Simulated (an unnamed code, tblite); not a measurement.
# CaTiN₂ with GFN1-xTB from a Python script

These are simulated results from tblite 0.8.0, not measurements. The cell was built from a prototype and was relaxed with r2SCAN in plane waves (unnamed code). It may be hypothetical. All runs are without spin polarisation.

Space group I4_1/amd (No. 141), tetragonal; a = 4.557 Å, c = 9.001 Å in the conventional setting, 11.68 Å³ an atom. Ca has 6 N at 2.29–2.48 Å; N has 3 Ti at 2.02–2.29 Å and 3 Ca at 2.29–2.48 Å; Ti has 6 N at 2.02–2.29 Å.

tblite solves periodic systems at the zone centre alone, so the script builds a cluster of 2×2×1 conventional cells (64 atoms), which folds in a coarse mesh of k points.

run.py reads:

```python
import json
from ase import Atoms
from ase.build import make_supercell
from ase.units import Bohr, GPa, Hartree
from tblite.interface import Calculator

atoms = Atoms(['Ca', 'N', 'Ca', 'N', 'Ti', 'N', 'Ti', 'N'],
              cell=[[-2.2784757, 2.2784757, 4.50052024], [2.2784757, -2.2784757, 4.50052024], [2.2784757, 2.2784757, -4.50052024]],
              scaled_positions=[[0.75, 0.25, 0.5], [0.47433269, -0.02566731, 0.5], [0.0, 0.0, 0.0], [0.72433269, 0.72433269, 0.0], [0.25, 0.75, 0.5], [0.02566731, 0.52566731, 0.5], [0.5, 0.5, 0.0], [0.27566731, 0.27566731, 0.0]],
              pbc=True)
cluster = make_supercell(atoms, [[0, 2, 2], [2, 0, 2], [1, 1, 0]])
calc = Calculator('GFN1-xTB', cluster.numbers, cluster.positions / Bohr, lattice=cluster.cell[:] / Bohr, periodic=cluster.pbc)
calc.set('temperature', 0.02 / Hartree)
calc.set('max-iter', 150)
res = calc.singlepoint()
levels = res.get('orbital-energies') * Hartree
nv = round(res.get('orbital-occupations').sum() / 2)
cells = len(cluster) // len(atoms)
out = {'energy_per_cell': res.get('energy') * Hartree / cells, 'homo': levels[nv - 1], 'lumo': levels[nv],
       'stress': (-res.get('virial') * Hartree / cluster.get_volume() / GPa).tolist(), 'charges': res.get('charges')[:len(atoms)].tolist(), 'electrons': 2 * nv / cells}
json.dump(out, open('results.json', 'w'))
for key, value in out.items():
    print(key, value)
```

Command: `python run.py`.

The log:

```
------------------------------------------------------------
  cycle        total energy    energy error   density error
------------------------------------------------------------
      1     -76.77984331299  -7.6683563E+01   1.4451277E+00
      2      330.0972452703   4.0687709E+02   3.5417769E+00
      3     -38.40312913733  -3.6850037E+02   2.4325351E+00
      4     -101.2446242574  -6.2841495E+01   7.2195266E-01
      5     -129.8052683097  -2.8560644E+01   4.6336451E-01
      6     -132.0883043045  -2.2830360E+00   3.4983102E-01
      7     -120.4705624205   1.1617742E+01   7.1124437E-01
      8     -131.7657045290  -1.1295142E+01   1.8766454E-01
      9     -133.6345607013  -1.8688562E+00   1.2398812E-01
     10     -134.1889084111  -5.5434771E-01   6.5084269E-02
     11     -134.3532306641  -1.6432225E-01   4.7348361E-02
     12     -134.3842933908  -3.1062727E-02   4.2246257E-02
     13     -134.3961115228  -1.1818132E-02   3.9301506E-02
     14     -134.4009224401  -4.8109173E-03   3.6356340E-02
     15     -134.4008859229   3.6517215E-05   3.1037569E-02
     16     -134.4002957069   5.9021601E-04   3.0048969E-02
     17     -134.4114721445  -1.1176438E-02   3.2824203E-02
     18     -134.4168149299  -5.3427854E-03   2.6153411E-02
     19     -134.4248118796  -7.9969497E-03   1.6380195E-02
     20     -134.4234680481   1.3438314E-03   1.7436346E-02
     21     -134.4320644413  -8.5963931E-03   1.5201159E-02
     22     -134.4326326661  -5.6822479E-04   1.3896877E-02
     23     -134.4336333034  -1.0006373E-03   1.0813808E-02
     24     -134.4346091189  -9.7581558E-04   5.8232731E-03
     25     -134.4348478837  -2.3876471E-04   5.3078714E-03
     26     -134.4349051067  -5.7223093E-05   5.4169625E-03
     27     -134.4352273250  -3.2221829E-04   4.3200634E-03
     28     -134.4354656449  -2.3831984E-04   3.4116612E-03
     29     -134.4356649697  -1.9932479E-04   2.5564583E-03
     30     -134.4357210083  -5.6038683E-05   2.2814437E-03
     31     -134.4357615981  -4.0589752E-05   2.0877678E-03
     32     -134.4357728965  -1.1298396E-05   2.1611445E-03
     33     -134.4357827470  -9.8505008E-06   2.2151257E-03
     34     -134.4358125944  -2.9847413E-05   1.7531634E-03
     35     -134.4358394668  -2.6872354E-05   9.0231876E-04
     36     -134.4358494745  -1.0007772E-05   5.1540458E-04
     37     -134.4358500786  -6.0409243E-07   5.3327643E-04
     38     -134.4358525831  -2.5044689E-06   3.3586439E-04
     39     -134.4358538501  -1.2670224E-06   1.5841565E-04
     40     -134.4358540966  -2.4651717E-07   1.0439679E-04
     41     -134.4358542303  -1.3367170E-07   7.1725594E-05
     42     -134.4358543197  -8.9390454E-08   4.1681526E-05
     43     -134.4358543554  -3.5756159E-08   2.2741096E-05
     44     -134.4358543739  -1.8478090E-08   7.8564267E-06
------------------------------------------------------------

energy_per_cell -457.2732411105643
homo -14.254036205425002
lumo -14.254032261347724
stress [[-34.48577549795436, 1.7784707912666952e-08, 2.942872512817891e-05], [1.7784708480173134e-08, -34.485769563193074, -7.081025660124334e-06], [2.9428725128104108e-05, -7.081025659962403e-06, -34.58078543773875]]
charges [0.4667807646905129, -0.3891001242623764, 0.4668573365413071, -0.38912935338654653, 0.31136167405358894, -0.38911238891555144, 0.31139582373014496, -0.38911392421080904]
electrons 32.0
```

The cycle table is in hartree for the whole cluster, and the lines after it are in eV (the energy for one cell). The printed stress is in GPa and positive in compression, and the pressure is its mean diagonal.

GFN1-xTB gives no gap at the points read. On the same cell, plane-wave PBE (unnamed code, 8×8×8 k points and the special points) gives no gap (an overlap of 0.21 eV at the points read) and r2SCAN no gap (an overlap of 0.04 eV at the points read); on shared hosts these took about 15 and 36 core-seconds on the 8-atom cell.

The same script was run on cells scaled at fixed shape and fractional coordinates:

| volume (Å³/atom) | energy (meV/atom) | pressure (GPa, positive in compression) | gap (eV) |
| --- | --- | --- | --- |
| 10.28 | -284.6 | -30.02 | 0.00 |
| 10.98 | -147.2 | -32.64 | 0.00 |
| 11.68 | 0.0 | -34.52 | 0.00 |
| 12.38 | 153.8 | -35.64 | 0.00 |
| 13.08 | 310.9 | -36.10 | 0.00 |

The minimum lies beyond the smallest of these volumes.

xTB was fitted mostly to molecules, and a small cluster samples few k points, so gaps, pressures and kinks along a curve can be far from a solid's.
